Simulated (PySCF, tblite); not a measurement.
# C4H5NSi: diradical character, part 2 of 4

tblite 0.8.0 and PySCF 2.14.0. Atoms count from 0.

### Step 8. Diradical character: HF/def2-SVP, geometry of multiplicity 3

The job: settings as JSON, then the geometry in Å.

```
{"job": {"kind": "bs", "xc": "HF", "basis": "def2-SVP", "rks": true, "grid": 1}, "charge": 0, "high_spin_multiplicity": 3}
C      1.204413     0.072750     0.801214
C      0.033644    -0.214756     0.113172
Si    -0.994055    -1.695565     0.586370
C     -0.377106     0.547142    -1.008710
C      0.349336     1.649473    -1.499209
N      0.956071     2.561696    -1.897080
H      1.517099    -0.518909     1.664950
H      1.849718     0.904560     0.500128
H     -2.429690    -1.524399     0.214259
H     -0.798419    -2.078195     2.015032
H     -1.300263     0.301443    -1.542051
```

Method: HF/def2-SVP high-spin, broken-symmetry and restricted single points, gas phase.

What it wrote:

```text
high-spin state, multiplicity 3
final grid: 94616 points
cycle   1  E = -497.2712160841  dE =  8.953e-01  |g| = 4.292e-01  |ddm| = 2.530e+00
cycle   2  E = -497.3620062600  dE = -9.079e-02  |g| = 3.467e-01  |ddm| = 6.999e-01
cycle   3  E = -497.4193965149  dE = -5.739e-02  |g| = 8.442e-02  |ddm| = 3.232e-01
cycle   4  E = -497.4295334804  dE = -1.014e-02  |g| = 3.821e-02  |ddm| = 1.733e-01
cycle   5  E = -497.4328233799  dE = -3.290e-03  |g| = 2.567e-02  |ddm| = 8.537e-02
cycle   6  E = -497.4351264421  dE = -2.303e-03  |g| = 1.488e-02  |ddm| = 8.971e-02
cycle   7  E = -497.4359624593  dE = -8.360e-04  |g| = 1.019e-02  |ddm| = 5.221e-02
cycle   8  E = -497.4364016398  dE = -4.392e-04  |g| = 8.236e-03  |ddm| = 3.252e-02
cycle   9  E = -497.4367964175  dE = -3.948e-04  |g| = 6.513e-03  |ddm| = 3.517e-02
cycle  10  E = -497.4371315704  dE = -3.352e-04  |g| = 4.446e-03  |ddm| = 4.077e-02
cycle  11  E = -497.4373012998  dE = -1.697e-04  |g| = 2.668e-03  |ddm| = 3.512e-02
cycle  12  E = -497.4373451751  dE = -4.388e-05  |g| = 1.694e-03  |ddm| = 1.517e-02
cycle  13  E = -497.4373641222  dE = -1.895e-05  |g| = 1.026e-03  |ddm| = 1.129e-02
cycle  14  E = -497.4373704817  dE = -6.359e-06  |g| = 5.278e-04  |ddm| = 6.671e-03
cycle  15  E = -497.4373717222  dE = -1.241e-06  |g| = 2.734e-04  |ddm| = 2.667e-03
cycle  16  E = -497.4373719389  dE = -2.167e-07  |g| = 1.572e-04  |ddm| = 1.107e-03
cycle  17  E = -497.4373719994  dE = -6.053e-08  |g| = 8.258e-05  |ddm| = 4.956e-04
cycle  18  E = -497.4373720164  dE = -1.695e-08  |g| = 4.145e-05  |ddm| = 2.940e-04
cycle  19  E = -497.4373720218  dE = -5.445e-09  |g| = 1.401e-05  |ddm| = 1.712e-04
converged SCF energy = -497.4373720218

broken-symmetry state, M_S = 0, start: spins of the second site flipped
final grid: 44616 points
cycle   1  E = -497.4059116598  dE = -2.347e-02  |g| = 5.985e-02  |ddm| = 2.478e-01
cycle   2  E = -497.4138468930  dE = -7.935e-03  |g| = 4.167e-02  |ddm| = 1.299e-01
cycle   3  E = -497.4196008103  dE = -5.754e-03  |g| = 2.884e-02  |ddm| = 1.312e-01
cycle   4  E = -497.4226498487  dE = -3.049e-03  |g| = 2.033e-02  |ddm| = 9.735e-02
cycle   5  E = -497.4246664705  dE = -2.017e-03  |g| = 1.220e-02  |ddm| = 9.471e-02
cycle   6  E = -497.4252445193  dE = -5.780e-04  |g| = 9.327e-03  |ddm| = 4.257e-02
cycle   7  E = -497.4256085364  dE = -3.640e-04  |g| = 6.786e-03  |ddm| = 3.327e-02
cycle   8  E = -497.4258485789  dE = -2.400e-04  |g| = 5.436e-03  |ddm| = 2.676e-02
cycle   9  E = -497.4260626417  dE = -2.141e-04  |g| = 3.914e-03  |ddm| = 3.160e-02
cycle  10  E = -497.4261913905  dE = -1.287e-04  |g| = 2.496e-03  |ddm| = 2.763e-02
cycle  11  E = -497.4262457030  dE = -5.431e-05  |g| = 1.270e-03  |ddm| = 2.133e-02
cycle  12  E = -497.4262557663  dE = -1.006e-05  |g| = 6.625e-04  |ddm| = 9.641e-03
cycle  13  E = -497.4262575801  dE = -1.814e-06  |g| = 3.795e-04  |ddm| = 3.206e-03
cycle  14  E = -497.4262581692  dE = -5.891e-07  |g| = 2.336e-04  |ddm| = 1.843e-03
cycle  15  E = -497.4262583533  dE = -1.841e-07  |g| = 1.460e-04  |ddm| = 7.193e-04
cycle  16  E = -497.4262584344  dE = -8.106e-08  |g| = 9.662e-05  |ddm| = 5.486e-04
cycle  17  E = -497.4262584662  dE = -3.184e-08  |g| = 4.178e-05  |ddm| = 4.027e-04
cycle  18  E = -497.4262584711  dE = -4.945e-09  |g| = 1.924e-05  |ddm| = 1.616e-04
converged SCF energy = -497.4262584711

<S^2> high spin = 2.3815, broken symmetry = 1.3649
E(HS) - E(BS) = -2439.14 cm-1
J_noodleman = 2439.14 cm-1
J_unprojected = 1219.57 cm-1
J_yamaguchi = 2399.36 cm-1

restricted closed-shell singlet
final grid: 44616 points
cycle   1  E = -497.2482287889  dE = -1.893e-02  |g| = 4.548e-01  |ddm| = 1.552e+00
cycle   2  E = -497.2637828062  dE = -1.555e-02  |g| = 3.882e-01  |ddm| = 1.104e+00
cycle   3  E = -497.3127921786  dE = -4.901e-02  |g| = 4.487e-02  |ddm| = 5.104e-01
cycle   4  E = -497.3138919602  dE = -1.100e-03  |g| = 2.844e-02  |ddm| = 8.271e-02
cycle   5  E = -497.3146650148  dE = -7.731e-04  |g| = 2.082e-02  |ddm| = 8.313e-02
cycle   6  E = -497.3151016915  dE = -4.367e-04  |g| = 1.427e-02  |ddm| = 6.485e-02
cycle   7  E = -497.3154645312  dE = -3.628e-04  |g| = 6.701e-03  |ddm| = 9.189e-02
cycle   8  E = -497.3155437760  dE = -7.924e-05  |g| = 3.393e-03  |ddm| = 4.367e-02
cycle   9  E = -497.3155635103  dE = -1.973e-05  |g| = 1.396e-03  |ddm| = 2.324e-02
cycle  10  E = -497.3155670762  dE = -3.566e-06  |g| = 4.034e-04  |ddm| = 1.113e-02
cycle  11  E = -497.3155673105  dE = -2.343e-07  |g| = 2.055e-04  |ddm| = 1.683e-03
cycle  12  E = -497.3155673737  dE = -6.321e-08  |g| = 7.399e-05  |ddm| = 1.367e-03
cycle  13  E = -497.3155673790  dE = -5.274e-09  |g| = 3.616e-05  |ddm| = 3.213e-04
converged SCF energy = -497.3155673790
```

Run time: 9.3 s. Hardware: 1 thread of Intel Xeon at 2.50GHz, shared host; peak memory 0.5 GiB.

The high-spin determinant is itself spin-contaminated (⟨S²⟩ 2.38 against 2.00), which the projection doesn't allow for.

From this job:

```tsv
quantity	value
J (Yamaguchi)	2399 cm⁻¹
low less high spin, projected	16.3 kcal/mol
closed shell less high spin (no spin gap: the broken-symmetry state lies far lower)	76.4 kcal/mol
```

### Step 9. Diradical character: M06-2X/def2-SVP, geometry of multiplicity 3

The job, as its differences from that of step 8:

```diff
@@ -1,2 +1,2 @@
-{"job": {"kind": "bs", "xc": "HF", "basis": "def2-SVP", "rks": true, "grid": 1}, "charge": 0, "high_spin_multiplicity": 3}
+{"job": {"kind": "bs", "xc": "M06-2X", "basis": "def2-SVP", "rks": true, "grid": 2}, "charge": 0, "high_spin_multiplicity": 3}
 C      1.204413     0.072750     0.801214
```

Level: M06-2X/def2-SVP high-spin, broken-symmetry and restricted single points, gas phase.

What it wrote:

```text
high-spin state, multiplicity 3
final grid: 94616 points
cycle   1  E = -499.1803535200  dE = -2.890e-02  |g| = 5.876e-02  |ddm| = 4.803e-01
cycle   2  E = -499.1854125977  dE = -5.059e-03  |g| = 4.200e-02  |ddm| = 1.389e-01
cycle   3  E = -499.1869477836  dE = -1.535e-03  |g| = 3.109e-02  |ddm| = 5.988e-02
cycle   4  E = -499.1881437231  dE = -1.196e-03  |g| = 1.801e-02  |ddm| = 5.226e-02
cycle   5  E = -499.1886810356  dE = -5.373e-04  |g| = 6.126e-03  |ddm| = 4.394e-02
cycle   6  E = -499.1887547243  dE = -7.369e-05  |g| = 3.454e-03  |ddm| = 1.556e-02
cycle   7  E = -499.1887782078  dE = -2.348e-05  |g| = 1.211e-03  |ddm| = 9.590e-03
cycle   8  E = -499.1887820045  dE = -3.797e-06  |g| = 6.382e-04  |ddm| = 3.590e-03
cycle   9  E = -499.1887831922  dE = -1.188e-06  |g| = 2.333e-04  |ddm| = 2.380e-03
cycle  10  E = -499.1887833038  dE = -1.116e-07  |g| = 1.410e-04  |ddm| = 6.626e-04
cycle  11  E = -499.1887833314  dE = -2.761e-08  |g| = 4.933e-05  |ddm| = 3.322e-04
cycle  12  E = -499.1887833385  dE = -7.109e-09  |g| = 3.327e-05  |ddm| = 1.814e-04
converged SCF energy = -499.1887833385

broken-symmetry state, M_S = 0, start: spins of the second site flipped
final grid: 94616 points
cycle   1  E = -499.1809456227  dE = -5.841e-03  |g| = 2.096e-02  |ddm| = 1.464e-01
cycle   2  E = -499.1821485245  dE = -1.203e-03  |g| = 1.225e-02  |ddm| = 5.988e-02
cycle   3  E = -499.1824906735  dE = -3.421e-04  |g| = 1.070e-02  |ddm| = 3.820e-02
cycle   4  E = -499.1826692952  dE = -1.786e-04  |g| = 2.866e-03  |ddm| = 2.802e-02
cycle   5  E = -499.1826914762  dE = -2.218e-05  |g| = 2.245e-03  |ddm| = 9.055e-03
cycle   6  E = -499.1827017537  dE = -1.028e-05  |g| = 1.366e-03  |ddm| = 5.960e-03
cycle   7  E = -499.1827060929  dE = -4.339e-06  |g| = 8.620e-04  |ddm| = 3.525e-03
cycle   8  E = -499.1827094140  dE = -3.321e-06  |g| = 5.847e-04  |ddm| = 3.812e-03
cycle   9  E = -499.1827116358  dE = -2.222e-06  |g| = 3.654e-04  |ddm| = 3.813e-03
cycle  10  E = -499.1827127120  dE = -1.076e-06  |g| = 2.322e-04  |ddm| = 2.946e-03
cycle  11  E = -499.1827131941  dE = -4.822e-07  |g| = 1.416e-04  |ddm| = 2.183e-03
cycle  12  E = -499.1827134134  dE = -2.193e-07  |g| = 5.712e-05  |ddm| = 2.234e-03
cycle  13  E = -499.1827134196  dE = -6.137e-09  |g| = 4.772e-05  |ddm| = 1.875e-04
converged SCF energy = -499.1827134196

<S^2> high spin = 2.0455, broken symmetry = 1.0250
E(HS) - E(BS) = -1332.19 cm-1
J_noodleman = 1332.19 cm-1
J_unprojected = 666.10 cm-1
J_yamaguchi = 1305.42 cm-1

restricted closed-shell singlet
final grid: 94616 points
cycle   1  E = -498.5710838203  dE =  4.684e-01  |g| = 1.134e+00  |ddm| = 2.547e+00
cycle   2  E = -498.1669967733  dE =  4.041e-01  |g| = 1.690e+00  |ddm| = 3.732e+00
cycle   3  E = -498.9794045113  dE = -8.124e-01  |g| = 5.255e-01  |ddm| = 1.895e+00
cycle   4  E = -499.0857777088  dE = -1.064e-01  |g| = 3.812e-01  |ddm| = 1.730e+00
cycle   5  E = -499.1309573043  dE = -4.518e-02  |g| = 1.129e-01  |ddm| = 4.192e-01
cycle   6  E = -499.1359852024  dE = -5.028e-03  |g| = 3.798e-02  |ddm| = 1.807e-01
cycle   7  E = -499.1363781158  dE = -3.929e-04  |g| = 1.445e-02  |ddm| = 4.945e-02
cycle   8  E = -499.1364388506  dE = -6.073e-05  |g| = 4.249e-03  |ddm| = 1.695e-02
cycle   9  E = -499.1364473162  dE = -8.466e-06  |g| = 1.481e-03  |ddm| = 8.802e-03
cycle  10  E = -499.1364481197  dE = -8.035e-07  |g| = 8.656e-04  |ddm| = 3.977e-03
cycle  11  E = -499.1364483846  dE = -2.648e-07  |g| = 4.747e-04  |ddm| = 1.018e-03
cycle  12  E = -499.1364484848  dE = -1.003e-07  |g| = 1.544e-04  |ddm| = 6.857e-04
cycle  13  E = -499.1364485136  dE = -2.877e-08  |g| = 9.106e-05  |ddm| = 7.308e-04
cycle  14  E = -499.1364485163  dE = -2.747e-09  |g| = 5.727e-05  |ddm| = 1.737e-04
converged SCF energy = -499.1364485163
```

It took 2 min on 1 thread of Intel Xeon at 2.50GHz, shared host; peak memory 0.55 GiB.

Key values:

```tsv
quantity	value
J (Yamaguchi)	1305 cm⁻¹
low less high spin, projected	7.6 kcal/mol
closed shell less high spin (no spin gap: the broken-symmetry state lies far lower)	32.8 kcal/mol
```

### Step 10. Diradical character: TPSSh/def2-SVP, geometry of multiplicity 3

The job, as its differences from that of step 9:

```diff
@@ -1,2 +1,2 @@
-{"job": {"kind": "bs", "xc": "M06-2X", "basis": "def2-SVP", "rks": true, "grid": 2}, "charge": 0, "high_spin_multiplicity": 3}
+{"job": {"kind": "bs", "xc": "TPSSh", "basis": "def2-SVP", "rks": true, "grid": 2}, "charge": 0, "high_spin_multiplicity": 3}
 C      1.204413     0.072750     0.801214
```

With the program's defaults for keys left out, this is: TPSSh/def2-SVP high-spin, broken-symmetry and restricted single points, gas phase.

What it wrote:

```text
high-spin state, multiplicity 3
final grid: 94616 points
cycle   1  E = -499.3392546790  dE = -3.444e-02  |g| = 6.952e-02  |ddm| = 5.673e-01
cycle   2  E = -499.3385527506  dE =  7.019e-04  |g| = 1.097e-01  |ddm| = 1.979e-01
cycle   3  E = -499.3441682954  dE = -5.616e-03  |g| = 4.543e-02  |ddm| = 1.156e-01
cycle   4  E = -499.3453916741  dE = -1.223e-03  |g| = 1.591e-02  |ddm| = 4.805e-02
cycle   5  E = -499.3458372037  dE = -4.455e-04  |g| = 1.033e-02  |ddm| = 4.604e-02
cycle   6  E = -499.3459384307  dE = -1.012e-04  |g| = 3.353e-03  |ddm| = 1.887e-02
cycle   7  E = -499.3459512774  dE = -1.285e-05  |g| = 1.595e-03  |ddm| = 7.766e-03
cycle   8  E = -499.3459548449  dE = -3.567e-06  |g| = 6.561e-04  |ddm| = 3.804e-03
cycle   9  E = -499.3459555186  dE = -6.737e-07  |g| = 4.246e-04  |ddm| = 1.929e-03
cycle  10  E = -499.3459556701  dE = -1.515e-07  |g| = 1.985e-04  |ddm| = 8.380e-04
cycle  11  E = -499.3459557000  dE = -2.990e-08  |g| = 9.348e-05  |ddm| = 3.876e-04
cycle  12  E = -499.3459557055  dE = -5.461e-09  |g| = 4.243e-05  |ddm| = 1.510e-04
converged SCF energy = -499.3459557055

broken-symmetry state, M_S = 0, start: spins of the second site flipped
final grid: 94616 points
cycle   1  E = -499.3386714652  dE = -6.109e-03  |g| = 2.199e-02  |ddm| = 2.063e-01
cycle   2  E = -499.3386953139  dE = -2.385e-05  |g| = 3.656e-02  |ddm| = 8.212e-02
cycle   3  E = -499.3396115584  dE = -9.162e-04  |g| = 9.691e-03  |ddm| = 5.516e-02
cycle   4  E = -499.3397862869  dE = -1.747e-04  |g| = 6.142e-03  |ddm| = 3.019e-02
cycle   5  E = -499.3398236147  dE = -3.733e-05  |g| = 4.129e-03  |ddm| = 1.378e-02
cycle   6  E = -499.3398351207  dE = -1.151e-05  |g| = 2.709e-03  |ddm| = 7.434e-03
cycle   7  E = -499.3398404799  dE = -5.359e-06  |g| = 1.175e-03  |ddm| = 4.616e-03
cycle   8  E = -499.3398422745  dE = -1.795e-06  |g| = 3.970e-04  |ddm| = 3.331e-03
cycle   9  E = -499.3398426134  dE = -3.389e-07  |g| = 2.261e-04  |ddm| = 1.484e-03
cycle  10  E = -499.3398427628  dE = -1.494e-07  |g| = 9.360e-05  |ddm| = 1.247e-03
cycle  11  E = -499.3398427930  dE = -3.018e-08  |g| = 6.266e-05  |ddm| = 6.460e-04
cycle  12  E = -499.3398427991  dE = -6.088e-09  |g| = 3.445e-05  |ddm| = 2.043e-04
converged SCF energy = -499.3398427991

<S^2> high spin = 2.0421, broken symmetry = 1.0231
E(HS) - E(BS) = -1341.63 cm-1
J_noodleman = 1341.63 cm-1
J_unprojected = 670.81 cm-1
J_yamaguchi = 1316.55 cm-1

restricted closed-shell singlet
final grid: 94616 points
cycle   1  E = -498.6155728463  dE =  5.833e-01  |g| = 1.253e+00  |ddm| = 2.672e+00
cycle   2  E = -490.9362438745  dE =  7.679e+00  |g| = 3.613e+00  |ddm| = 5.544e+00
cycle   3  E = -498.8699767020  dE = -7.934e+00  |g| = 1.087e+00  |ddm| = 4.462e+00
cycle   4  E = -499.1061102288  dE = -2.361e-01  |g| = 7.428e-01  |ddm| = 1.803e+00
cycle   5  E = -499.0999677436  dE =  6.142e-03  |g| = 5.814e-01  |ddm| = 2.222e+00
cycle   6  E = -499.1909864653  dE = -9.102e-02  |g| = 4.065e-01  |ddm| = 2.219e+00
cycle   7  E = -499.2467633914  dE = -5.578e-02  |g| = 2.949e-01  |ddm| = 5.196e-01
cycle   8  E = -499.2070842573  dE =  3.968e-02  |g| = 3.649e-01  |ddm| = 8.694e-01
cycle   9  E = -499.1136171744  dE =  9.347e-02  |g| = 5.294e-01  |ddm| = 2.184e+00
cycle  10  E = -499.1160136320  dE = -2.396e-03  |g| = 5.182e-01  |ddm| = 1.320e-01
cycle  11  E = -499.1225982463  dE = -6.585e-03  |g| = 5.095e-01  |ddm| = 5.880e-02
cycle  12  E = -499.1218900351  dE =  7.082e-04  |g| = 5.068e-01  |ddm| = 1.061e-01
cycle  13  E = -499.1291851011  dE = -7.295e-03  |g| = 4.942e-01  |ddm| = 1.010e-01
cycle  14  E = -499.1393034077  dE = -1.012e-02  |g| = 4.789e-01  |ddm| = 1.239e-01
cycle  15  E = -499.2324390446  dE = -9.314e-02  |g| = 3.354e-01  |ddm| = 6.487e-01
cycle  16  E = -499.1541753109  dE =  7.826e-02  |g| = 4.605e-01  |ddm| = 5.106e-01
cycle  17  E = -499.1525437274  dE =  1.632e-03  |g| = 5.173e-01  |ddm| = 2.091e+00
cycle  18  E = -499.2642664205  dE = -1.117e-01  |g| = 2.549e-01  |ddm| = 1.713e+00
cycle  19  E = -499.2736714326  dE = -9.405e-03  |g| = 2.153e-01  |ddm| = 1.094e+00
cycle  20  E = -499.2997338427  dE = -2.606e-02  |g| = 5.504e-02  |ddm| = 6.632e-01
cycle  21  E = -499.2805881470  dE =  1.915e-02  |g| = 1.847e-01  |ddm| = 5.860e-01
cycle  22  E = -499.2906060703  dE = -1.002e-02  |g| = 1.366e-01  |ddm| = 7.878e-01
cycle  23  E = -499.2922613307  dE = -1.655e-03  |g| = 1.266e-01  |ddm| = 2.963e-02
cycle  24  E = -499.2797727298  dE =  1.249e-02  |g| = 1.935e-01  |ddm| = 1.639e-01
cycle  25  E = -499.2917072082  dE = -1.193e-02  |g| = 1.303e-01  |ddm| = 1.549e-01
cycle  26  E = -499.2820537643  dE =  9.653e-03  |g| = 1.838e-01  |ddm| = 1.285e-01
cycle  27  E = -499.2839067195  dE = -1.853e-03  |g| = 1.752e-01  |ddm| = 2.221e-02
cycle  28  E = -499.2819172394  dE =  1.989e-03  |g| = 1.847e-01  |ddm| = 2.352e-02
cycle  29  E = -499.2792103434  dE =  2.707e-03  |g| = 1.968e-01  |ddm| = 2.982e-02
cycle  30  E = -499.2776464470  dE =  1.564e-03  |g| = 1.981e-01  |ddm| = 9.449e-01
cycle  31  E = -499.2780546999  dE = -4.083e-04  |g| = 2.011e-01  |ddm| = 9.565e-01
cycle  32  E = -499.2600724600  dE =  1.798e-02  |g| = 2.649e-01  |ddm| = 1.664e-01
cycle  33  E = -499.3012857562  dE = -4.121e-02  |g| = 7.022e-03  |ddm| = 6.384e-01
cycle  34  E = -499.2957690897  dE =  5.517e-03  |g| = 9.882e-02  |ddm| = 2.364e-01
cycle  35  E = -499.3005162283  dE = -4.747e-03  |g| = 3.760e-02  |ddm| = 1.449e-01
SCF not converged, last energy = -499.3005162283
restart with level shift 0.3
final grid: 94616 points
cycle   1  E = -499.2503169690  dE = -5.143e-02  |g| = 3.355e-01  |ddm| = 1.077e+00
cycle   2  E = -499.2624004176  dE = -1.208e-02  |g| = 2.666e-01  |ddm| = 6.401e-01
cycle   3  E = -499.2827182757  dE = -2.032e-02  |g| = 7.333e-02  |ddm| = 2.163e-01
cycle   4  E = -499.2876327916  dE = -4.915e-03  |g| = 3.999e-02  |ddm| = 1.560e-01
cycle   5  E = -499.2903789073  dE = -2.746e-03  |g| = 5.160e-02  |ddm| = 1.322e-01
cycle   6  E = -499.2929260605  dE = -2.547e-03  |g| = 4.950e-02  |ddm| = 1.167e-01
cycle   7  E = -499.2954636527  dE = -2.538e-03  |g| = 2.682e-02  |ddm| = 1.098e-01
cycle   8  E = -499.2970562830  dE = -1.593e-03  |g| = 2.087e-02  |ddm| = 8.303e-02
cycle   9  E = -499.2981870709  dE = -1.131e-03  |g| = 1.986e-02  |ddm| = 6.743e-02
cycle  10  E = -499.2983741070  dE = -1.870e-04  |g| = 4.162e-02  |ddm| = 7.506e-02
...
cycle  53  E = -499.3013028021  dE = -1.398e-07  |g| = 1.443e-04  |ddm| = 7.291e-04
cycle  54  E = -499.3013028048  dE = -2.655e-09  |g| = 2.714e-04  |ddm| = 5.986e-04
cycle  55  E = -499.3013028064  dE = -1.600e-09  |g| = 3.172e-04  |ddm| = 2.554e-04
cycle  56  E = -499.3013027805  dE =  2.592e-08  |g| = 4.266e-04  |ddm| = 2.477e-04
cycle  57  E = -499.3013028063  dE = -2.582e-08  |g| = 3.645e-04  |ddm| = 1.542e-04
cycle  58  E = -499.3013027983  dE =  8.029e-09  |g| = 4.023e-04  |ddm| = 1.238e-04
cycle  59  E = -499.3013028236  dE = -2.534e-08  |g| = 3.321e-04  |ddm| = 1.368e-04
cycle  60  E = -499.3013028736  dE = -5.003e-08  |g| = 1.313e-04  |ddm| = 3.514e-04
cycle  61  E = -499.3013028875  dE = -1.388e-08  |g| = 5.754e-05  |ddm| = 2.036e-04
cycle  62  E = -499.3013028903  dE = -2.756e-09  |g| = 8.415e-05  |ddm| = 1.771e-04
level shift removed, Fock matrix diagonalised once more
converged SCF energy = -499.3013028903
```

Wall time 4.4 min (1 thread of Intel Xeon at 2.50GHz, shared host); peak memory 0.55 GiB.

From this job:

```tsv
quantity	value
J (Yamaguchi)	1317 cm⁻¹
low less high spin, projected	7.7 kcal/mol
closed shell less high spin (no spin gap: the broken-symmetry state lies far lower)	28.0 kcal/mol
```

### Step 11. Diradical character: CASSCF and SC-NEVPT2/def2-SVP (6,6) in tetrahydrofuran, geometry of multiplicity 3

The job, as its differences from that of step 10:

```diff
@@ -1,2 +1,2 @@
-{"job": {"kind": "bs", "xc": "TPSSh", "basis": "def2-SVP", "rks": true, "grid": 2}, "charge": 0, "high_spin_multiplicity": 3}
+{"job": {"kind": "cas", "basis": "def2-SVP", "active": "natural", "max": 8, "solvent": "tetrahydrofuran"}, "charge": 0, "high_spin_multiplicity": 3}
 C      1.204413     0.072750     0.801214
```

With the program's defaults for keys left out, this is: CASSCF and SC-NEVPT2/def2-SVP spin states, IEF-PCM tetrahydrofuran.

What it wrote:

```text
start orbitals: natural orbitals of the high-spin HF determinant (converged)
active space: 6 electrons in 6 orbitals, 22 closed; orbitals optimised for multiplicities 3 1
macro   0  E = -497.4729790213  dE =  0.000e+00  |g| = 6.531e-02
macro   1  E = -497.4746878107  dE = -1.709e-03  |g| = 2.372e-02
macro   2  E = -497.4748979270  dE = -2.101e-04  |g| = 5.780e-03
macro   3  E = -497.4749089131  dE = -1.099e-05  |g| = 2.244e-03
macro   4  E = -497.4749123935  dE = -3.480e-06  |g| = 1.152e-03
macro   5  E = -497.4749129622  dE = -5.686e-07  |g| = 6.901e-04
macro   6  E = -497.4749131582  dE = -1.960e-07  |g| = 1.956e-04
macro   7  E = -497.4749131862  dE = -2.800e-08  |g| = 1.110e-04
CASSCF converged, mean energy = -497.4749131862
2S+1 = 3  root 0  E(CAS) = -497.47913581  E(NEVPT2) = -498.16412454  occupations 1.941 1.899 1.002 0.999 0.103 0.055
2S+1 = 3  root 1  E(CAS) = -497.35152362  E(NEVPT2) = -498.03682528  occupations 1.922 1.335 1.197 0.999 0.475 0.072
2S+1 = 1  root 0  E(CAS) = -497.47069057  E(NEVPT2) = -498.15558684  occupations 1.941 1.899 1.052 0.949 0.103 0.055
2S+1 = 1  root 1  E(CAS) = -497.39412736  E(NEVPT2) = -498.09334997  occupations 1.934 1.804 1.182 0.838 0.180 0.062
2S+1 = 1  root 2  E(CAS) = -497.27113025  E(NEVPT2) = -497.96572909  occupations 1.911 1.558 1.249 0.850 0.339 0.093
D(spin-spin) = -0.0250 cm-1, E/D = 0.258
D(spin-orbit) = 0.0000 cm-1, D(total) = -0.0250 cm-1, E/D = 0.258
```

Run time: 18 s. Hardware: 1 thread of Intel Xeon at 2.50GHz, shared host; peak memory 0.42 GiB.

The solvent's field is frozen at that of the high-spin determinant; only differences between these total energies have meaning.

From this job:

```tsv
quantity	value
J (CASSCF)	927 cm⁻¹
J (NEVPT2)	937 cm⁻¹
low less high spin (NEVPT2)	5.4 kcal/mol
diradical index y0	0.95
zero-field D	-0.025 cm⁻¹
```

[end of part 2 of 4]
